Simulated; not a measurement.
**Y3Cr: a trial structure relaxed**

Aim: relax Y3Cr from this start, Ni3Sn (D0_19) type (P6_3/mmc, No. 194), and see where it ends.

Computed with an electronic-structure code (DFT PBE, scalar-relativistic, plane waves, PAW, unless a step's input says otherwise).

## (1) The structure to begin with

It takes space group P6_3/mmc (No. 194, hexagonal). The conventional cell has a = 6.448 Å, b = 6.448 Å, c = 5.176 Å, α = 90.00°, β = 90.00°, γ = 120.00°. Around Y (site symmetry mm2) lie 4 Cr at 3.19 to 3.22 Å and 8 Y at 3.19 to 3.23 Å. Around Cr (site symmetry -6m2) lie 12 Y at 3.19 to 3.22 Å.

As a file:

```cif
data_structure
_symmetry_space_group_name_H-M 'P 1'
_symmetry_Int_Tables_number 1
_cell_length_a 6.4482
_cell_length_b 6.4482
_cell_length_c 5.1757
_cell_angle_alpha 90.000
_cell_angle_beta 90.000
_cell_angle_gamma 120.000
_cell_volume 186.37
loop_
_atom_site_label
_atom_site_type_symbol
_atom_site_fract_x
_atom_site_fract_y
_atom_site_fract_z
_atom_site_occupancy
Y1 Y 0.83300 0.66600 0.25000 1
Y2 Y 0.16700 0.83300 0.75000 1
Y3 Y 0.33400 0.16700 0.25000 1
Y4 Y 0.16700 0.33400 0.75000 1
Y5 Y 0.83300 0.16700 0.25000 1
Y6 Y 0.66600 0.83300 0.75000 1
Cr1 Cr 0.33333 0.66667 0.25000 1
Cr2 Cr 0.66667 0.33333 0.75000 1
```

## (2) Quick check of gap, pressure and forces

input.yaml reads:

```yaml
crystal:
  lattice:
    - [6.4481790889, 0.0, 0.0]
    - [-3.2240895445, 5.5842868992, 0.0]
    - [0.0, 0.0, 5.1756586233]
  atoms:
    - { symbol: "Y", position: [0.833, 0.666, 0.25] }
    - { symbol: "Y", position: [0.167, 0.833, 0.75] }
    - { symbol: "Y", position: [0.334, 0.167, 0.25] }
    - { symbol: "Y", position: [0.167, 0.334, 0.75] }
    - { symbol: "Y", position: [0.833, 0.167, 0.25] }
    - { symbol: "Y", position: [0.666, 0.833, 0.75] }
    - { symbol: Cr, position: [0.3333333333, 0.6666666667, 0.25], spin: 3.0 }
    - { symbol: Cr, position: [0.6666666667, 0.3333333333, 0.75], spin: 3.0 }
basis:
  ecutwfc: 420
kpoints:
  mp_grid: { grid: [3, 3, 4] }
hamiltonian:
  xc: pbe
scf:
  occupations: { method: gaussian, width: 0.1 }
  lower_state_search: "off"
output:
  forces: true
  stress: true
  eigenvalues: true
  populations: true
magnetization:
  spin_polarized: true
```

Launch:

```
> dft run input.yaml --threads 1 --pin off --max-ram 2560MiB --backend cpu --events-out ev --progress --plain --runs-dir out
```

Standard output (excerpt; [...] marks lines left out):

```text
[...]
SCF converged after 16 iterations
Magnetization: 4.8667 μB (49.4334 up, 44.5666 down)
Absolute magnetization: 9.1381 μB (∫|ρ↑−ρ↓|, with the PAW one-centre terms)
Spin contamination: 1.8277 ħ² per cell (⟨S²⟩ above its minimum at these occupations)
[...]
Free energy (F): -29843.977311 eV
[...]
E sigma→0 (E₀):  -29843.948486 eV
Entropy (-TS):   -0.057651 eV (-7.206 meV/atom)
Fermi energy:    12.577111 eV
[...]
--- Forces (eV/Å), atoms counted from 1 ---
  atom   1  Y      0.00000000    -1.05016081     0.00000000
  atom   2  Y      0.90946594    -0.52508040     0.00000000
  atom   3  Y      0.90946594     0.52508040     0.00000000
[...]
  atom   7  Cr    -0.00000000     0.00000000     0.00000000
  atom   8  Cr     0.00000000    -0.00000000     0.00000000
[...]
--- Stress (GPa, compression-positive) ---
       10.775092      -0.000000       0.000000
       -0.000000      10.775092       0.000000
        0.000000       0.000000       9.581897
  P = ⅓ Tr σ = 10.3774 GPa (103.774 kbar)
--- Band table (eV; the first three rows and the last of 18) ---
[...]
--- Löwdin populations: 8 sites ---
  site symbol       q [e]    m [muB]
     0      Y     11.0488    -0.3830
     1      Y     11.0488    -0.3830
     2      Y     11.0488    -0.3830
     3      Y     11.0488    -0.3830
     4      Y     11.0488    -0.3830
     5      Y     11.0488    -0.3830
     6     Cr     13.6657     3.5777
     7     Cr     13.6657     3.5777
  spilling = 0.003998 (of n_electrons = 94.000000)
```

Run time: 23 s. Hardware: 1 thread of Arm Neoverse V2, shared host; peak memory 0.56 GiB.

By site:

```csv
atom,moment in the atom's sphere (μB),Löwdin electrons
Y1,-0.23,11.05
Y2,-0.23,11.05
Y3,-0.23,11.05
Y4,-0.23,11.05
Y5,-0.23,11.05
Y6,-0.23,11.05
Cr7,3.32,13.67
Cr8,3.32,13.67
```

The Löwdin counts miss 0.38 of the 94 electrons, which the atomic orbitals do not span, so they are no charges.

From the probe: pressure 10.4 GPa, largest force 1.05 eV/Å, gap on this mesh none (metal). With stress or forces this large, a rough relaxation on a coarse mesh goes ahead of the careful one.

## (3) Rough relaxation on the coarse mesh

input.yaml reads:

```yaml
crystal:
  lattice:
    - [6.4481790889, 0.0, 0.0]
    - [-3.2240895445, 5.5842868992, 0.0]
    - [0.0, 0.0, 5.1756586233]
  atoms:
    - { symbol: "Y", position: [0.833, 0.666, 0.25], spin: -0.25 }
    - { symbol: "Y", position: [0.167, 0.833, 0.75], spin: -0.25 }
    - { symbol: "Y", position: [0.334, 0.167, 0.25], spin: -0.25 }
    - { symbol: "Y", position: [0.167, 0.334, 0.75], spin: -0.25 }
    - { symbol: "Y", position: [0.833, 0.167, 0.25], spin: -0.25 }
    - { symbol: "Y", position: [0.666, 0.833, 0.75], spin: -0.25 }
    - { symbol: Cr, position: [0.3333333333, 0.6666666667, 0.25], spin: 3.65 }
    - { symbol: Cr, position: [0.6666666667, 0.3333333333, 0.75], spin: 3.65 }
basis:
  ecutwfc: 420
kpoints:
  mp_grid: { grid: [3, 3, 4] }
hamiltonian:
  xc: pbe
scf:
  occupations: { method: gaussian, width: 0.1 }
  lower_state_search: "off"
output:
  forces: true
  stress: true
  eigenvalues: true
  populations: true
magnetization:
  spin_polarized: true
relax:
  adjacent_minimum: "off"
  f_tol: 0.04
  max_steps: 70
  cell: { stress_tol: 0.4 }
```

Launch:

```
> dft run input.yaml --threads 1 --pin off --max-ram 2560MiB --backend cpu --events-out ev --progress --plain --runs-dir out
```

Standard output:

```text
Warning: RAYON_NUM_THREADS=1 ignored (pool sized by the plan → 1); use --threads N
Engine: dft, aarch64-unknown-linux-gnu
Pseudopotentials: kind: paw
Pseudopotential: Y, paw, valence charge 11, recommended cutoff 420 eV (normal), Y.paw
Pseudopotential: Cr, paw, valence charge 14, recommended cutoff 420 eV (normal), Cr.paw
Functional definition: PBE
  parameter kappa = 0.804
  parameter beta = 0.06672455060314922
  exchange = pbe_x(kappa = kappa, mu = beta*pi^2/3)
  correlation = pbe_c(beta = beta)
Crystal: 8 atoms, lattice volume = 186.368 Å³
Basis set: ecut = 420 eV, 3665 PW (Γ), exchange–correlation on 90×90×72 points (8 copies of the dense FFT grid, shifted against one another)
Bands: 62, of which v1, the nominal top of the filled ones, is band 47 counted from 1 (46 counted from 0)
Symmetry: 24 space group operations
Space group: P63/mmc (ITA 194), of the structure as read, at distance tolerance 5.7e-5 Å
Magnetic group: BNS 194.263 (UNI 1493), of the structure as read, at distance tolerance 5.7e-5 Å
k-points: 9 of 36
Non-local potential: Y, projectors of the file, l = 0: 3, l = 1: 2, l = 2: 2, l = 3: 1
Non-local potential: Cr, projectors of the file, l = 0: 3, l = 1: 2, l = 2: 3, l = 3: 1
PAW form: soft (Blöchl's): semilocal exchange-correlation on the pseudo side does not see the compensation charge
PAW one-centre angular grid: Y, 590 points (default); XC on 64 Gauss nodes
PAW one-centre angular grid: Cr, 590 points (default); XC on 64 Gauss nodes
Initial density: superposition of atomic densities (chi_scale 0.1, normalization cell)
Starting moments: Σ|m| = 8.8 μB on 8 of 8 sites
Initial wavefunctions: pseudopotential atomic-orbital guess
Functional: x = pbe(κ = 0.804, μ = 0.2195149727645171), c = pbe(β = 0.06672455060314922)
SCF iter   1: F=—  HF=-29851.781381 eV  |F-HF|=—  |Δ(HF+E_count)|=         —  Δρ=2.13e-1 (↑2.13e-1 ↓2.56e-2)  dr2=1.50e2  dr2_m=1.86e1  M=0.879 μB ∫|m|=3.142 μB  β_m=0.30  ethr=3.10e-3  ⟨swp⟩=6.3  Hψ=4004  notcnv=0
preconditioner: auto → Kerker (q_TF=auto, 2.434 Å⁻¹)  [metal: Δε(μ)=0.089 eV  Ē_g=3.110 eV  σ=0.100 eV  W_gap=0.45  n_scr=46 (ndim 8)  ℏωp=14.9 eV  f_vac=0.000  D(μ)=5.57/eV (n_scr^D=44)]
spin=Collinear: Kerker preconditioning applied to the charge; magnetization (m = ρ↑ − ρ↓) channel mixes plain (no charge-response kernel on spin).
SCF iter   2: F=—  HF=-29851.921387 eV  |F-HF|=—  |Δ(HF+E_count)|=   1.40e-1  Δρ=1.67e-1 (↑8.99e-2 ↓1.67e-1)  dr2=1.67e2  dr2_m=2.66e0  M=1.759 μB ∫|m|=4.481 μB  β_m=0.30  ethr=3.10e-3  ⟨swp⟩=3.8  Hψ=3215  notcnv=0  defer=118
SCF iter   3: F=—  HF=-29843.974712 eV  |F-HF|=—  |Δ(HF+E_count)|=    7.95e0  Δρ=2.41e-2 (↑2.41e-2 ↓2.19e-2)  dr2=4.99e0  dr2_m=1.45e-1  M=4.029 μB ∫|m|=6.455 μB  β_m=0.30  ethr=3.10e-3  ⟨swp⟩=3.6  Hψ=2851  notcnv=0  defer=126
SCF iter   4: F=—  HF=-29844.070177 eV  |F-HF|=—  |Δ(HF+E_count)|=   9.55e-2  Δρ=3.63e-2 (↑3.63e-2 ↓1.80e-2)  dr2=7.53e0  dr2_m=2.23e-1  M=4.100 μB ∫|m|=7.137 μB  β_m=1.00  ethr=3.10e-3  ⟨swp⟩=2.8  Hψ=1772  notcnv=0  defer=106
SCF iter   5: F=—  HF=-29843.844420 eV  |F-HF|=—  |Δ(HF+E_count)|=   2.26e-1  Δρ=1.47e-2 (↑1.47e-2 ↓3.90e-3)  dr2=4.18e-1  dr2_m=1.37e-1  M=4.367 μB ∫|m|=7.924 μB  β_m=1.00  ethr=3.10e-3  ⟨swp⟩=2.5  Hψ=1420  notcnv=0  defer=106
SCF iter   6: F=—  HF=-29843.863437 eV  |F-HF|=—  |Δ(HF+E_count)|=   1.90e-2  Δρ=4.75e-3 (↑3.18e-3 ↓4.75e-3)  dr2=1.56e-2  dr2_m=2.50e-2  M=4.518 μB ∫|m|=8.388 μB  β_m=1.00  ethr=4.45e-4  ⟨swp⟩=1.7  Hψ=1362  notcnv=0  defer=113
SCF iter   7: F=—  HF=-29843.899161 eV  |F-HF|=—  |Δ(HF+E_count)|=   3.57e-2  Δρ=3.21e-3 (↑1.63e-3 ↓3.21e-3)  dr2=1.45e-2  dr2_m=9.78e-3  M=4.628 μB ∫|m|=8.669 μB  β_m=0.30  ethr=1.66e-5  ⟨swp⟩=2.3  Hψ=1962  notcnv=0  defer=114
Mixer restart at iter 7: flushing history
spin-set hold released at iteration 7 (site moments contracting): the magnetisation degrees of freedom join the quasi-Newton model from the next iteration; the mixer history was flushed
SCF iter   8: F=—  HF=-29843.932565 eV  |F-HF|=—  |Δ(HF+E_count)|=   3.34e-2  Δρ=3.36e-3 (↑3.36e-3 ↓2.51e-3)  dr2=2.68e-3  dr2_m=1.44e-2  M=4.686 μB ∫|m|=8.756 μB  β_m=0.65  ethr=1.54e-5  ⟨swp⟩=1.5  Hψ=1138  notcnv=0  defer=114
SCF iter   9: F=—  HF=-29843.975727 eV  |F-HF|=—  |Δ(HF+E_count)|=   4.32e-2  Δρ=3.80e-3 (↑2.15e-3 ↓3.80e-3)  dr2=9.82e-2  dr2_m=1.60e-3  M=4.716 μB ∫|m|=8.873 μB  β_m=0.65  ethr=2.85e-6  ⟨swp⟩=2.5  Hψ=2078  notcnv=0  defer=114
SCF iter  10: F=—  HF=-29843.976633 eV  |F-HF|=—  |Δ(HF+E_count)|=   9.06e-4  Δρ=2.31e-3 (↑2.31e-3 ↓5.01e-4)  dr2=7.96e-3  dr2_m=3.25e-3  M=4.857 μB ∫|m|=9.088 μB  β_m=0.83  ethr=2.85e-6  ⟨swp⟩=2.5  Hψ=2031  notcnv=0  defer=111
SCF iter  11: F=—  HF=-29843.977327 eV  |F-HF|=—  |Δ(HF+E_count)|=   6.93e-4  Δρ=1.83e-4 (↑1.35e-4 ↓1.83e-4)  dr2=3.38e-5  dr2_m=3.84e-5  M=4.859 μB ∫|m|=9.122 μB  β_m=0.86  ethr=2.85e-6  ⟨swp⟩=2.0  Hψ=1335  notcnv=0  defer=111
SCF iter  12: F=—  HF=-29843.977306 eV  |F-HF|=—  |Δ(HF+E_count)|=   2.04e-5  Δρ=5.26e-5 (↑2.18e-5 ↓5.26e-5)  dr2=8.13e-6  dr2_m=1.84e-6  M=4.863 μB ∫|m|=9.133 μB  β_m=0.92  ethr=3.60e-8  ⟨swp⟩=2.2  Hψ=1748  notcnv=0  defer=111
SCF iter  13: F=—  HF=-29843.977311 eV  |F-HF|=—  |Δ(HF+E_count)|=   4.85e-6  Δρ=3.02e-5 (↑3.02e-5 ↓1.84e-5)  dr2=5.82e-6  dr2_m=1.75e-7  M=4.865 μB ∫|m|=9.137 μB  β_m=0.92  ethr=8.65e-9  ⟨swp⟩=2.0  Hψ=1301  notcnv=0  defer=111
iter 14 did not close the SCF: its close was put off until two iterations running show no level that it waits for move by more than its bar (scf_convergence_deferred on its scf_iter line)
SCF iter  14: F=-29843.977311 eV  HF=-29843.977311 eV  |F-HF|=1.12e-8  |Δ(HF+E_count)|=   2.59e-8  Δρ=3.36e-6 (↑3.36e-6 ↓2.83e-6)  dr2=3.95e-8  dr2_m=9.57e-9  M=4.866 μB ∫|m|=9.138 μB  β_m=0.96  ethr=1.06e-10  ⟨swp⟩=9.5  Hψ=4739  notcnv=0
iter 15 did not close the SCF: its close was put off until two iterations running show no level that it waits for move by more than its bar (scf_convergence_deferred on its scf_iter line)
SCF iter  15: F=-29843.977311 eV  HF=-29843.977311 eV  |F-HF|=2.99e-8  |Δ(HF+E_count)|=   4.45e-8  Δρ=2.90e-6 (↑2.90e-6 ↓1.78e-6)  dr2=3.76e-8  dr2_m=3.94e-9  M=4.866 μB ∫|m|=9.138 μB  β_m=0.98  ethr=4.20e-11  ⟨swp⟩=1.7  Hψ=3019  notcnv=0
SCF iter  16: F=-29843.977311 eV  HF=-29843.977311 eV  |F-HF|=6.91e-10  |Δ(HF+E_count)|=   7.26e-9  Δρ=7.11e-7 (↑4.94e-7 ↓7.11e-7)  dr2=1.10e-9  dr2_m=4.56e-10  M=4.866 μB ∫|m|=9.138 μB  ethr=4.00e-11  ⟨swp⟩=1.4  Hψ=2535  notcnv=0
SCF 1 converged in 16 iterations: F = -29843.977311 eV  dr2 = 1.10e-9
relax step   1: F+E_penalty+E_count = -29843.97731135 eV  Δ(F+E_penalty+E_count) = +0.000e0 eV  max|allowed force component| = 1.050e0 eV/Å  Δτ_max = 0.0000 Å  P = +10.377 GPa  Ω = 186.368 Å³  (16 SCF iters, dr2 threshold 1.00e-7 eV, accepted)
[... 17 lines left out ...]
relax step   2: F+E_penalty+E_count = -29845.05372921 eV  Δ(F+E_penalty+E_count) = -1.076e0 eV  max|allowed force component| = 5.834e-1 eV/Å  Δτ_max = 0.1213 Å  P = +1.560 GPa  Ω = 213.607 Å³  energy of the carried Pulay correction = -1.748e-3 eV  (9 SCF iters, dr2 threshold 8.00e-7 eV, accepted)
[... 14 lines left out ...]
relax step   3: F+E_penalty+E_count = -29845.20728023 eV  Δ(F+E_penalty+E_count) = -1.536e-1 eV  max|allowed force component| = 1.104e-1 eV/Å  Δτ_max = 0.0327 Å  P = +0.433 GPa  Ω = 218.386 Å³  energy of the carried Pulay correction = -2.031e-3 eV  (8 SCF iters, dr2 threshold 8.00e-7 eV, accepted)
[... 12 lines left out ...]
relax step   4: F+E_penalty+E_count = -29845.21916235 eV  Δ(F+E_penalty+E_count) = -1.188e-2 eV  max|allowed force component| = 1.424e-3 eV/Å  Δτ_max = 0.0068 Å  P = +0.035 GPa  Ω = 220.204 Å³  energy of the carried Pulay correction = -2.137e-3 eV  (6 SCF iters, dr2 threshold 8.00e-7 eV, accepted)
[... 15 lines left out ...]
relax step   5: F+E_penalty+E_count = -29845.23011533 eV  Δ(F+E_penalty+E_count) = -1.095e-2 eV  max|allowed force component| = 9.006e-4 eV/Å  Δτ_max = 0.0000 Å  P = +0.155 GPa  Ω = 220.204 Å³  stress off target by 2.37e-1 GPa  SCF on the basis re-selected at this cell (its energy is not comparable with the rows above)  (8 SCF iters)
basis re-selected at this cell: Δ(F+E_penalty+E_count) = -1.095e-2 eV, ΔP = +0.120 GPa vs the last step (what re-selecting the basis moved, of the pressure what is left beyond the Pulay correction that the steps carried, after the strain that the cell walked since its last selection, with what the two solves' SCF thresholds leave and, on support functions, any second-order correction that the steps lacked; it is no measure of the basis error at this ecutwfc). The dense FFT grid was sized anew with the basis: this SCF ran on 48×48×36 points, the steps before it on 45×45×36, so part of this shift can come from that change (see relax.cell in the input reference). This SCF's stress stands 2.37e-1 GPa from its target on what of the cell is left free (relax.cell.stress_tol is 4.00e-1 GPa) and its largest allowed force component is 9.01e-4 eV/Å (relax.f_tol is 4.00e-2 eV/Å): within both
SCF converged after 8 iterations
an eigenvalue changed by more than its tolerance at an iteration that met the thresholds in force, so the SCF went on 1 time: the last check found none over its tolerance
Magnetization: 5.3933 μB (49.6967 up, 44.3033 down)
Absolute magnetization: 9.9386 μB (∫|ρ↑−ρ↓|, with the PAW one-centre terms)
Spin contamination: 2.1517 ħ² per cell (⟨S²⟩ above its minimum at these occupations)
Per-site moments (μB) at R_I (Å): [(-0.2302851376610046, 1.3484684657347177), (-0.23028513766100417, 1.3484684657347175), (-0.23028513766100253, 1.3484684657347177), (-0.23028513766100425, 1.3484684657347177), (-0.230285137661004, 1.3484684657347175), (-0.23028513766100303, 1.3484684657347177), (3.617573000356356, 1.3484684657347175), (3.6175730003563555, 1.3484684657347175)]
Free energy (F): -29845.230115 eV
Harris-Foulkes:  -29845.230115 eV  (|F-HF|=1.38e-10)
Internal energy: -29845.173835 eV  (E = F + TS)
E sigma→0 (E₀):  -29845.201975 eV
Entropy (-TS):   -0.056280 eV (-7.035 meV/atom)
Fermi energy:    10.308494 eV
--- Per-component energies (eV) ---
  E_band       = -1181.174532
  E_kinetic    = 2511.519262
  E_local      = -7286.626889  (includes V_loc(G=0)·N_el)
  E_nonlocal   = 469.194091
  E_hartree    = 2739.182805
  E_xc         = -1314.421768
  E_vxc        = -1543.930861  (∫ρ·V_xc dr)
  E_paw        = -19350.089455  (= ΣΔE_a)
  E_vpaw       = -809.696566  (= ΣTr[D̂ρ^β])
  E_aug_tail   = 0.000756  (compensation charges beyond the density's cutoff)
  E_ewald      = -7613.932638
  E_smearing   = -0.056280  (= −TS)
  E_closure    = 0.000000  (closes the sum)
  Σ components = -29845.230115   (vs F -29845.230115, Δ=0.00e0)
--- Forces (eV/Å), atoms counted from 1 ---
  atom   1  Y     -0.00000000     0.00090064     0.00000000
  atom   2  Y     -0.00077997     0.00045032     0.00000000
  atom   3  Y     -0.00077997    -0.00045032     0.00000000
  atom   4  Y      0.00000000    -0.00090064     0.00000000
  atom   5  Y      0.00077997    -0.00045032     0.00000000
  atom   6  Y      0.00077997     0.00045032     0.00000000
  atom   7  Cr    -0.00000000    -0.00000000     0.00000000
  atom   8  Cr     0.00000000     0.00000000     0.00000000
  max |Σ_I F_I| component: 1.41e-17 eV/Å
--- Stress (GPa, compression-positive) ---
        0.236763       0.000000       0.000000
        0.000000       0.236763       0.000000
        0.000000       0.000000      -0.008950
  P = ⅓ Tr σ = 0.1549 GPa (1.549 kbar)
--- Band table (eV; the first three rows and the last of 18) ---
  k-point 0 ↑: bands = ["-62.2412", "-62.2411", "-33.5988", "-33.5988", "-33.5986", "-33.5986", "-33.5758", "-33.5756", "-32.1348", "-32.0543", "-32.0543", "-32.0460", "-32.0113", "-32.0113", "-12.4895", "-12.4340", "-12.3168", "-12.2377", "-12.2377", "-12.2090", "-12.2090", "-12.1899", "-12.1899", "-12.0344", "-11.9325", "-11.9325", "-11.8519", "-11.8202", "-11.8202", "-11.7976", "-11.7976", "-11.7874", "5.2688", "7.5617", "8.3229", "8.3779", "8.3779", "8.4497", "8.4623", "8.4623", "8.6158", "8.6158", "9.0699", "9.2021", "9.2021", "9.4402", "9.9372", "9.9372", "10.0404", "10.0404", "10.5674", "10.9988", "10.9988", "11.1013", "11.4872", "11.4872", "11.5179", "11.9081", "12.0453", "12.0453", "12.1103", "12.6636"]
[... 3 lines left out ...]
--- Relaxed structure (4 steps of the walk, 4 accepted, 1 SCFs on fresh bases) ---
  F+E_penalty+E_count = -29845.23011533 eV   max|allowed force component| = 9.006e-4 eV/Å   (the final SCF, on the basis selected at the relaxed cell)
  cell:  # Å, volume = 220.2035 Å³
    - [6.918058488404046, 3.097105242909949e-11, 0.0]
    - [-3.4590292442288453, 5.991214395808993, 0.0]
    - [0.0, 0.0, 5.312821389086181]
  atoms:
    - { symbol: Y, position: [0.8256694525073037, 0.6513389050146076, 0.24999999999999997] }
    - { symbol: Y, position: [0.1743305474926962, 0.8256694525073037, 0.7499999999999999] }
    - { symbol: Y, position: [0.34866109498539233, 0.17433054749269616, 0.24999999999999997] }
    - { symbol: Y, position: [0.17433054749269616, 0.3486610949853923, 0.7499999999999999] }
    - { symbol: Y, position: [0.8256694525073038, 0.17433054749269616, 0.24999999999999997] }
    - { symbol: Y, position: [0.6513389050146077, 0.8256694525073037, 0.7499999999999999] }
    - { symbol: Cr, position: [0.3333333333333333, 0.6666666666666666, 0.24999999999999997] }
    - { symbol: Cr, position: [0.6666666666666669, 0.33333333333333326, 0.7499999999999999] }
--- Löwdin populations: 8 sites ---
  site symbol       q [e]    m [muB]
     0      Y     11.0154    -0.3986
     1      Y     11.0154    -0.3986
     2      Y     11.0154    -0.3986
     3      Y     11.0154    -0.3986
     4      Y     11.0154    -0.3986
     5      Y     11.0154    -0.3986
     6     Cr     13.6837     3.8907
     7     Cr     13.6837     3.8907
  spilling = 0.005747 (of n_electrons = 94.000000)
```

It took 91 s on 1 thread of Arm Neoverse V2, shared host; peak memory 0.63 GiB.

Step by step:

| step | energy from step 1 (eV/cell) | largest force component (eV/Å) | pressure (GPa) | volume (Å³) |
| --- | --- | --- | --- | --- |
| 1 | 0.0000 | 1.0502 | 10.38 | 186.37 |
| 2 | -1.0764 | 0.5834 | 1.56 | 213.61 |
| 3 | -1.2300 | 0.1104 | 0.43 | 218.39 |
| 4 | -1.2419 | 0.0014 | 0.03 | 220.20 |
| 5 | -1.2528 | 0.0009 | 0.15 | 220.20 |

Step 1 is the start. Step 5 repeats the geometry before it on a plane-wave basis chosen anew for that cell, so its energy need not be comparable with the rows above.

|  | before | after | change |
| --- | --- | --- | --- |
| a (Å) | 6.448 | 6.918 | +7.3 % |
| b (Å) | 6.448 | 6.918 | +7.3 % |
| c (Å) | 5.176 | 5.313 | +2.7 % |
| volume (Å³/atom) | 23.30 | 27.53 | +18.2 % |
| shortest distance (Å) | 3.186 | 3.269 | +2.6 % |
| space group (0.01 Å) | P6_3/mmc | P6_3/mmc | same |

The run keeps the 24 symmetry operations of the start, so it could not have lowered the symmetry.

Site by site:

```csv
atom,moment in the atom's sphere (μB),Löwdin electrons
Y1,-0.23,11.02
Y2,-0.23,11.02
Y3,-0.23,11.02
Y4,-0.23,11.02
Y5,-0.23,11.02
Y6,-0.23,11.02
Cr7,3.62,13.68
Cr8,3.62,13.68
```

The Löwdin counts miss 0.54 of the 94 electrons, which the atomic orbitals do not span, so they are no charges.

(Continued in part 2 of 3.)
